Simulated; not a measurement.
# An Al vacancy in corundum Al2O3, 119 atoms, charge 0, part 3 of 4

PAW. The steps go on from the part before.

### 4 The band

File in.yaml:

```yaml
crystal:
  lattice:
    - [9.547862, 0.000000, 0.000000]
    - [-4.773931, 8.268691, 0.000000]
    - [0.000000, 0.000000, 13.013576]
  atoms:
    - { symbol: Al, position: [0.333510, 0.162924, 0.183619] }
    - { symbol: Al, position: [0.329668, 0.666769, 0.183760] }
    - { symbol: Al, position: [0.833242, 0.166790, 0.187158] }
    - { symbol: Al, position: [0.837381, 0.671459, 0.183930] }
    # ... 4 atom lines left out here ...
    - { symbol: Al, position: [0.176874, 0.337332, 0.314227] }
    # ... 1 atom line left out here ...
    - { symbol: Al, position: [0.663322, 0.339419, 0.314241] }
    # ... 11 atom lines left out here ...
    - { symbol: Al, position: [0.499722, 0.499993, 0.157665] }
    # ... 27 atom lines left out here ...
    - { symbol: O, position: [0.662128, 0.499991, 0.241292], spin: 0.167 }
    # ... 7 atom lines left out here ...
    - { symbol: O, position: [0.499310, 0.661292, 0.241939], spin: 0.167 }
    - { symbol: O, position: [0.338405, 0.338010, 0.241588], spin: 0.167 }
    # ... 14 atom lines left out here ...
    - { symbol: O, position: [0.684087, 0.699818, 0.417805], spin: 0.167 }
    # ... 2 atom lines left out here ...
    - { symbol: O, position: [0.516099, 0.315643, 0.418060], spin: 0.167 }
    # ... 21 atom lines left out here ...
    - { symbol: O, position: [0.300114, 0.484419, 0.417687], spin: 0.167 }
    # ... 19 atom lines left out here ...
  symmetry: { detect: false }
kpoints:
  mp_grid: { grid: [1, 1, 1], shift: [0.25, 0.25, 0.25] }
hamiltonian:
  xc: pbesol
magnetization:
  spin_polarized: true
scf:
  occupations: { method: fermi_dirac, width: 0.01 }
neb:
  images: 5
  f_tol: 0.06
  max_iterations: 90
  relax_end_points: true
  final_atoms:
    - { symbol: Al, position: [0.333510, 0.162924, 0.183619] }
    - { symbol: Al, position: [0.329668, 0.666769, 0.183760] }
    - { symbol: Al, position: [0.833242, 0.166790, 0.187158] }
    - { symbol: Al, position: [0.837381, 0.671459, 0.183930] }
    # ... 4 atom lines left out here ...
    - { symbol: Al, position: [0.176874, 0.337332, 0.314227] }
    # ... 1 atom line left out here ...
    - { symbol: Al, position: [0.663322, 0.339419, 0.314241] }
    # ... 11 atom lines left out here ...
    - { symbol: Al, position: [0.500000, 0.500000, 0.352060] }
    # ... 27 atom lines left out here ...
    - { symbol: O, position: [0.662128, 0.499991, 0.241292], spin: 0.167 }
    # ... 7 atom lines left out here ...
    - { symbol: O, position: [0.499310, 0.661292, 0.241939], spin: 0.167 }
    - { symbol: O, position: [0.338405, 0.338010, 0.241588], spin: 0.167 }
    # ... 14 atom lines left out here ...
    - { symbol: O, position: [0.684087, 0.699818, 0.417805], spin: 0.167 }
    # ... 2 atom lines left out here ...
    - { symbol: O, position: [0.516099, 0.315643, 0.418060], spin: 0.167 }
    # ... 21 atom lines left out here ...
    - { symbol: O, position: [0.300114, 0.484419, 0.417687], spin: 0.167 }
    # ... 19 atom lines left out here ...
```

Started as:

```bash
> dft run in.yaml --threads 4 --pin off --max-ram 42750MiB --runs-dir r --events-out ev --progress --plain --backend cuda --devices 0, --max-vram 37GiB
```

Output:

```text
Pseudopotentials: kind: paw
Functional definition: PBEsol
  exchange = pbesol_x
  correlation = pbesol_c
parallel-image band execution: 3 concurrent image workers
NEB image 0
Crystal: 119 atoms, lattice volume = 1027.400 Å³
Basis set: ecut = 420 eV, 20023 PW (Γ), exchange–correlation on 128×128×180 points (8 copies of the dense FFT grid, shifted against one another)
Bands: 407, of which v1, the nominal top of the filled ones, is band 287 counted from 1 (286 counted from 0)
Symmetry: 1 space group operations
k-points: 1
Non-local potential: Al, projectors of the file, l = 0: 2, l = 1: 2, l = 2: 1
Non-local potential: O, projectors of the file, l = 0: 2, l = 1: 2, l = 2: 1
PAW form: soft (Blöchl's): semilocal exchange-correlation on the pseudo side does not see the compensation charge
PAW frozen core: Al, regenerated for the run's functional, and the local potential with it (the file was generated under x = pbe(κ = 0.804, μ = 0.2195149727645171), c = pbe(β = 0.06672455060314922))
PAW frozen core: O, regenerated for the run's functional, and the local potential with it (the file was generated under x = pbe(κ = 0.804, μ = 0.2195149727645171), c = pbe(β = 0.06672455060314922))
PAW one-centre angular grid: Al, 110 points (default); XC on 64 Gauss nodes
PAW one-centre angular grid: O, 110 points (default); XC on 64 Gauss nodes
Initial density: superposition of atomic densities (chi_scale 0.1, normalization cell, long waves kept (reshape's long-wave potential 0.25 eV rms))
Starting moments: Σ|m| = 1.002 μB on 6 of 119 sites
Initial wavefunctions: pseudopotential atomic-orbital guess
Functional: x = pbesol(κ = 0.804, μ = 0.12345679012345678), c = pbesol(β = 0.046)
SCF iter   1: F=—  HF=-65248.423393 eV  |F-HF|=—  |Δ(HF+E_count)|=         —  Δρ=5.92e-2 (↑5.78e-2 ↓5.92e-2)  dr2=1.38e2  dr2_m=2.78e-1  M=1.003 μB ∫|m|=1.104 μB  β_m=0.30  ethr=3.10e-3  ⟨swp⟩=7.0  Hψ=3748  notcnv=0  defer=78
preconditioner: auto → Resta (q_TF=auto, 2.475 Å⁻¹)  ε∞=3.3  [insulator: Δε(μ)=0.127 eV  Ē_g=18.151 eV  σ=0.010 eV  W_gap=1.00  n_scr=250 (ndim 8)  ℏωp=27.7 eV  f_vac=0.000  D(μ)=0.37/eV (n_scr^D=0)  ε∞_Penn≈3.3]
spin=Collinear: Resta preconditioning applied to the charge; magnetization (m = ρ↑ − ρ↓) channel mixes plain (no charge-response kernel on spin).
[... 19 lines of SCF cycles left out ...]
SCF iter  19: F=—  HF=-65209.366212 eV  |F-HF|=—  |Δ(HF+E_count)|=   2.19e-3  Δρ=1.67e-3 (↑1.00e-3 ↓1.67e-3)  dr2=2.27e-2  dr2_m=1.38e-2  M=3.000 μB ∫|m|=3.179 μB  β_m=0.19  ethr=1.65e-5  ⟨swp⟩=2.5  Hψ=605  notcnv=0  defer=227
SCF iter  20: F=—  HF=-65209.368102 eV  |F-HF|=—  |Δ(HF+E_count)|=   1.89e-3  Δρ=1.09e-3 (↑5.88e-4 ↓1.09e-3)  dr2=1.62e-2  dr2_m=4.03e-3  M=3.000 μB ∫|m|=3.193 μB  β_m=0.20  ethr=3.97e-6  ⟨swp⟩=2.0  Hψ=682  notcnv=0  defer=227
NSCF: frozen V_eff on 1 k-points
NEB image 6
Initial density: superposition of atomic densities (chi_scale 0.1, normalization cell, long waves kept (reshape's long-wave potential 0.30 eV rms))
[... from here the SCF cycle lines were not kept, up to the last twenty ...]
preconditioner: auto → Kerker (q_TF=auto, 2.475 Å⁻¹)  [metal: Δε(μ)=0.015 eV  Ē_g=18.060 eV  σ=0.010 eV  W_gap=0.37  n_scr=250 (ndim 8)  ℏωp=27.7 eV  f_vac=0.000  D(μ)=44.30/eV (n_scr^D=400)]
spin=Collinear: Kerker preconditioning applied to the charge; magnetization (m = ρ↑ − ρ↓) channel mixes plain (no charge-response kernel on spin).
preconditioner: auto → Resta (q_TF=auto, 2.475 Å⁻¹)  ε∞=3.5  [insulator: Δε(μ)=0.049 eV  Ē_g=17.660 eV  σ=0.010 eV  W_gap=0.84  n_scr=250 (ndim 8)  ℏωp=27.7 eV  f_vac=0.000  D(μ)=14.88/eV (n_scr^D=72)  ε∞_Penn≈3.5]
spin=Collinear: Resta preconditioning applied to the charge; magnetization (m = ρ↑ − ρ↓) channel mixes plain (no charge-response kernel on spin).
Mixer restart at iter 15: flushing history
spin-set hold released at iteration 15 (site moments contracting): the magnetisation degrees of freedom join the quasi-Newton model from the next iteration; the mixer history was flushed
NSCF: frozen V_eff on 1 k-points
NEB end point (image 0): max|allowed force component| = 2.425e-2 eV/Å (the criterion of neb.relax_end_points is 1.200e-2)
NEB end point (image 6): max|allowed force component| = 3.286e0 eV/Å (the criterion of neb.relax_end_points is 1.200e-2)
NEB image 0, for its relaxation
Initial density: handed on by an earlier stage of this run
Starting moments: Σ|m| = 1.002 μB on 6 of 119 sites; this step starts from the density that it was given
Initial wavefunctions: those handed on with the density
preconditioner: auto → Resta (q_TF=auto, 2.475 Å⁻¹)  ε∞=3.6  [insulator: Δε(μ)=0.088 eV  Ē_g=17.317 eV  σ=0.010 eV  W_gap=0.98  n_scr=250 (ndim 8)  ℏωp=27.7 eV  f_vac=0.002  D(μ)=2.50/eV (n_scr^D=2)  ε∞_Penn≈3.6]
spin=Collinear: Resta preconditioning applied to the charge; magnetization (m = ρ↑ − ρ↓) channel mixes plain (no charge-response kernel on spin).
NEB image 0, for its relaxation
preconditioner: auto → Resta (q_TF=auto, 2.475 Å⁻¹)  ε∞=3.6  [insulator: Δε(μ)=0.087 eV  Ē_g=17.317 eV  σ=0.010 eV  W_gap=0.97  n_scr=250 (ndim 8)  ℏωp=27.7 eV  f_vac=0.002  D(μ)=2.54/eV (n_scr^D=2)  ε∞_Penn≈3.6]
spin=Collinear: Resta preconditioning applied to the charge; magnetization (m = ρ↑ − ρ↓) channel mixes plain (no charge-response kernel on spin).
NEB image 0, for its relaxation
preconditioner: auto → Resta (q_TF=auto, 2.475 Å⁻¹)  ε∞=3.6  [insulator: Δε(μ)=0.088 eV  Ē_g=17.317 eV  σ=0.010 eV  W_gap=0.98  n_scr=250 (ndim 8)  ℏωp=27.7 eV  f_vac=0.002  D(μ)=2.51/eV (n_scr^D=2)  ε∞_Penn≈3.6]
spin=Collinear: Resta preconditioning applied to the charge; magnetization (m = ρ↑ − ρ↓) channel mixes plain (no charge-response kernel on spin).
NEB image 0
preconditioner: auto → Resta (q_TF=auto, 2.475 Å⁻¹)  ε∞=3.6  [insulator: Δε(μ)=0.088 eV  Ē_g=17.317 eV  σ=0.010 eV  W_gap=0.98  n_scr=250 (ndim 8)  ℏωp=27.7 eV  f_vac=0.002  D(μ)=2.46/eV (n_scr^D=2)  ε∞_Penn≈3.6]
spin=Collinear: Resta preconditioning applied to the charge; magnetization (m = ρ↑ − ρ↓) channel mixes plain (no charge-response kernel on spin).
NSCF: frozen V_eff on 1 k-points
NEB end point (image 0): relaxed in 24 SCF iterations, 0.000366 eV lower, largest move of an atom 0.004 Å; moment 3.000 (absolute 3.215) to 3.000 (absolute 3.215) μB; not tested for a saddle point
NEB image 6, for its relaxation
preconditioner: auto → Resta (q_TF=auto, 2.475 Å⁻¹)  ε∞=3.6  [insulator: Δε(μ)=0.087 eV  Ē_g=17.220 eV  σ=0.010 eV  W_gap=0.97  n_scr=250 (ndim 8)  ℏωp=27.7 eV  f_vac=0.000  D(μ)=2.53/eV (n_scr^D=2)  ε∞_Penn≈3.6]
spin=Collinear: Resta preconditioning applied to the charge; magnetization (m = ρ↑ − ρ↓) channel mixes plain (no charge-response kernel on spin).
NEB image 6, for its relaxation
preconditioner: auto → Resta (q_TF=auto, 2.475 Å⁻¹)  ε∞=3.6  [insulator: Δε(μ)=0.069 eV  Ē_g=17.289 eV  σ=0.010 eV  W_gap=0.94  n_scr=250 (ndim 8)  ℏωp=27.7 eV  f_vac=0.001  D(μ)=6.05/eV (n_scr^D=22)  ε∞_Penn≈3.6]
spin=Collinear: Resta preconditioning applied to the charge; magnetization (m = ρ↑ − ρ↓) channel mixes plain (no charge-response kernel on spin).
NEB image 6, for its relaxation
[... 29 lines left out ...]
spin=Collinear: Resta preconditioning applied to the charge; magnetization (m = ρ↑ − ρ↓) channel mixes plain (no charge-response kernel on spin).
NEB image 1
preconditioner: auto → Resta (q_TF=auto, 2.475 Å⁻¹)  ε∞=3.6  [insulator: Δε(μ)=0.088 eV  Ē_g=17.285 eV  σ=0.010 eV  W_gap=0.51  n_scr=250 (ndim 8)  ℏωp=27.7 eV  f_vac=0.001  D(μ)=56.14/eV (n_scr^D=552)  ε∞_Penn≈3.6]
spin=Collinear: Resta preconditioning applied to the charge; magnetization (m = ρ↑ − ρ↓) channel mixes plain (no charge-response kernel on spin).
NEB image 4
preconditioner: auto → Resta (q_TF=auto, 2.475 Å⁻¹)  ε∞=3.6  [insulator: Δε(μ)=0.088 eV  Ē_g=17.311 eV  σ=0.010 eV  W_gap=0.98  n_scr=250 (ndim 8)  ℏωp=27.7 eV  f_vac=0.001  D(μ)=2.38/eV (n_scr^D=2)  ε∞_Penn≈3.6]
spin=Collinear: Resta preconditioning applied to the charge; magnetization (m = ρ↑ − ρ↓) channel mixes plain (no charge-response kernel on spin).
NEB image 2
preconditioner: auto → Resta (q_TF=auto, 2.475 Å⁻¹)  ε∞=3.6  [insulator: Δε(μ)=0.088 eV  Ē_g=17.312 eV  σ=0.010 eV  W_gap=0.98  n_scr=250 (ndim 8)  ℏωp=27.7 eV  f_vac=0.001  D(μ)=2.35/eV (n_scr^D=2)  ε∞_Penn≈3.6]
spin=Collinear: Resta preconditioning applied to the charge; magnetization (m = ρ↑ − ρ↓) channel mixes plain (no charge-response kernel on spin).
NEB image 3
preconditioner: auto → Resta (q_TF=auto, 2.475 Å⁻¹)  ε∞=3.6  [insulator: Δε(μ)=0.102 eV  Ē_g=17.304 eV  σ=0.010 eV  W_gap=0.99  n_scr=250 (ndim 8)  ℏωp=27.7 eV  f_vac=0.001  D(μ)=1.32/eV (n_scr^D=0)  ε∞_Penn≈3.6]
spin=Collinear: Resta preconditioning applied to the charge; magnetization (m = ρ↑ − ρ↓) channel mixes plain (no charge-response kernel on spin).
NEB iter   1: max|band force component| = 6.274e0 eV/Å  barrier→ = 3.6090 eV  barrier← = 3.6104 eV  Δτ_max = 0.0560 Å  (189 SCF iters)
[... 17 lines left out ...]
NEB iter   2: max|band force component| = 3.268e0 eV/Å  barrier→ = 2.6870 eV  barrier← = 2.6883 eV  Δτ_max = 0.0607 Å  (97 SCF iters)
[... 68 lines left out ...]
NEB iter   5: max|band force component| = 3.456e-2 eV/Å  barrier→ = 2.2450 eV  barrier← = 2.2463 eV  CI = image 3  Δτ_max = 0.0000 Å  (63 SCF iters)
[... 101 lines left out ...]
NEB iter   6: max|band force component| = 3.456e-2 eV/Å  barrier→ = 2.2450 eV  barrier← = 2.2463 eV  CI = image 3  CI's point: of a kind that is not told: a solve is, or may be, on another electronic state  Δτ_max = 0.0000 Å  (377 SCF iters)
  M     (μB):  +3.0000  +2.9999  +3.0000  +3.0000  +3.0000  +2.9999  +3.0000
  M_abs (μB):   3.2149   3.2159   3.2313   3.2321   3.2330   3.2174   3.2160
WARN: NEB: the barrier is in doubt: a check of the path was left unfinished. Check it with more images (neb.images), a lower neb.f_tol or relaxed end points, with more memory where climbing_image_order says no_room, or from a path moved off its symmetry (neb.initial_path) where it says another_state
SCF converged after 16 iterations
Magnetization: 3.0000 μB (288.0000 up, 285.0000 down)
Absolute magnetization: 3.2321 μB (∫|ρ↑−ρ↓|, with the PAW one-centre terms)
Spin contamination: 0.0059 ħ² per cell (⟨S²⟩ above its minimum at these occupations)
Per-site moments (μB) at R_I (Å): [(-0.0005616928973816305, 0.7414420145166875), (-0.0006247508099055167, 0.7410425530369148), (-0.00018386736435102542, 0.7637578741232852), (-0.0005228031937724256, 0.741600594840911), (-0.0006669774907804983, 0.7555649074891487), (0.001789726450473325, 0.766276626760079), (-0.0005593487528726826, 0.7549362864383967), (-0.0005821525230217634, 0.7532703394810422), [...]
Free energy (F): -65207.125121 eV
Harris-Foulkes:  -65207.125121 eV  (|F-HF|=3.32e-8)
Internal energy: -65207.111436 eV  (E = F + TS)
E sigma→0 (E₀):  -65207.118278 eV
Entropy (-TS):   -0.013685 eV (-0.115 meV/atom)
Fermi energy:    7.585211 eV
--- Per-component energies (eV) ---
  E_band       = 569.199978
  E_kinetic    = 14105.499297
  E_local      = -24076.959259  (includes V_loc(G=0)·N_el)
  E_nonlocal   = 3917.144389
  E_hartree    = 8844.802182
  E_xc         = -7224.247446
  E_vxc        = -8272.909349  (∫ρ·V_xc dr)
  E_paw        = -32387.418767  (= ΣΔE_a)
  E_vpaw       = -2793.361747  (= ΣTr[D̂ρ^β])
  E_aug_tail   = 0.181313  (compensation charges beyond the density's cutoff)
  E_ewald      = -28389.553408
  E_core_change = 3.440264  (= ΣΔE_core)
  E_smearing   = -0.013685  (= −TS)
  E_closure    = 0.000000  (closes the sum)
  Σ components = -65207.125121   (vs F -65207.125121, Δ=0.00e0)
--- Forces (eV/Å), atoms counted from 1 ---
  atom   1  Al     0.01740862    -0.00366858    -0.01271962
  atom   2  Al    -0.01538781    -0.01218446    -0.01032263
[... 5 atoms left out ...]
  atom   8  Al    -0.00646542     0.00239255     0.02283996
  atom   9  Al    -0.01187952     0.01377762     0.01419540
[... 1 atom left out ...]
  atom  11  Al    -0.00265955    -0.01852830     0.01090853
[... 1 atom left out ...]
  atom  13  Al     0.00988335     0.01234107     0.01703642
[... 9 atoms left out ...]
  atom  23  Al    -0.00228346    -0.00234496     0.00035005
[... 13 atoms left out ...]
  atom  37  Al     0.00317331     0.00748211    -0.02187419
[... 1 atom left out ...]
  atom  39  Al     0.00610977    -0.00520702    -0.02175447
[... 11 atoms left out ...]
  atom  51  O     -0.03423153     0.00173960     0.00034453
[... 7 atoms left out ...]
  atom  59  O      0.01898737    -0.02883009    -0.00003983
  atom  60  O      0.01761502     0.02902912    -0.00055689
[... 14 atoms left out ...]
  atom  75  O     -0.00271051    -0.00203699     0.00026971
[... 2 atoms left out ...]
  atom  78  O     -0.00060546     0.00353609     0.00052088
[... 21 atoms left out ...]
  atom 100  O      0.00278956    -0.00217412    -0.00019496
[... 19 atoms left out ...]
  max |Σ_I F_I| component: 8.89e-6 eV/Å
--- Band table (eV) ---
[... 2 lines left out ...]
--- NEB band (7 images, 6 band iterations, 896 SCF iterations, 249 more in tests of the images' electronic states and relaxations of end points) ---
  forward barrier  = 2.244951 eV
  backward barrier = 2.246287 eV
  lagrangian_above_aufbau_ev (what the smearing adds, to first order; not taken off the barriers): saddle image -0.011362 eV, end points -0.000250 and -0.000380 eV
  climbing image's point = of a kind that is not told: a solve is, or may be, on another electronic state (lowest curvatures found: -6.03 and 4.58 eV/Å²)
  energies are F+E_penalty+E_count in eV, relative to image 0
  image     s (Å)  Δ vs image 0  max|band force component| (eV/Å)     M (μB)  M_abs (μB)
      0    0.0000      0.000000                                 —    +3.0000      3.2149
      1    0.4480      0.557188                          3.227e-2    +2.9999      3.2159
      2    0.8959      1.704069                          3.456e-2    +3.0000      3.2313
  *   3    1.3435      2.244951                          3.423e-2    +3.0000      3.2321
      4    1.7916      1.702126                          3.440e-2    +3.0000      3.2330
      5    2.2399      0.558560                          2.874e-2    +2.9999      3.2174
      6    2.6883     -0.001336                                 —    +3.0000      3.2160
  climbing-image geometry (image 3):
  cell:  # Å, volume = 1027.4000 Å³
    - [9.547862, 0.0, 0.0]
    - [-4.773931, 8.268691, 0.0]
    - [0.0, 0.0, 13.013576]
  atoms:
    - { symbol: Al, position: [0.330396927804757, 0.16335736971589704, 0.18201357701289492] }
    - { symbol: Al, position: [0.3329060895361418, 0.6699263470137283, 0.18232242571338433] }
[... 6 atoms left out ...]
    - { symbol: Al, position: [0.16317138958892743, 0.3305495588362198, 0.3179488326802449] }
[... 1 atom left out ...]
    - { symbol: Al, position: [0.6696955559713188, 0.3330728266096419, 0.31761332354060734] }
[... 11 atoms left out ...]
    - { symbol: Al, position: [0.49987924829484387, 0.5001319883105105, 0.24993512093904804] }
[... 27 atoms left out ...]
    - { symbol: O, position: [0.6762974535181363, 0.5002050123949844, 0.2497965923711932] }
[... 7 atoms left out ...]
    - { symbol: O, position: [0.5000099765990607, 0.6765576385162159, 0.2501328966841701] }
    - { symbol: O, position: [0.32352571488114334, 0.32372933840846846, 0.2499406953512163] }
[... 14 atoms left out ...]
    - { symbol: O, position: [0.6791398454795127, 0.6957467124280273, 0.4179787942838879] }
[... 2 atoms left out ...]
    - { symbol: O, position: [0.5168827439822191, 0.3214825262563511, 0.4181610383788242] }
[... 21 atoms left out ...]
    - { symbol: O, position: [0.30396295470321255, 0.4829610417835906, 0.4181349830998585] }
[... 19 atoms left out; the next input holds them all, rounded ...]
```

Run time: 2.2 min. Hardware: 1 × NVIDIA H100 80GB HBM3 with 4 threads of AMD EPYC 7R13, shared host; peak host memory 3.4 GiB.

Images of the final band:

```
image  path (Å)  energy (eV)  Al23: x      y  z (Å)
    0      0.00        0.000    2.384  4.134  2.053
    1      0.45        0.557    2.386  4.134  2.411
    2      0.90        1.704    2.389  4.136  2.822
    3      1.34        2.245    2.385  4.135  3.253
    4      1.79        1.702    2.384  4.139  3.684
    5      2.24        0.559    2.386  4.136  4.095
    6      2.69       -0.001    2.387  4.135  4.454
```

At the highest image the nearest atoms to Al23 are O59 at 1.68 Å, O60 at 1.68 Å, O51 at 1.68 Å, O67 at 2.83 Å, O53 at 2.83 Å.

The barrier read from these images is 2.24 eV, at the single k point (¼, ¼, ¼) in a cell of 119 atoms; the order of the top was left open. The log doubts the barrier: the images may stand on different electronic states.

[end of part 3 of 4]
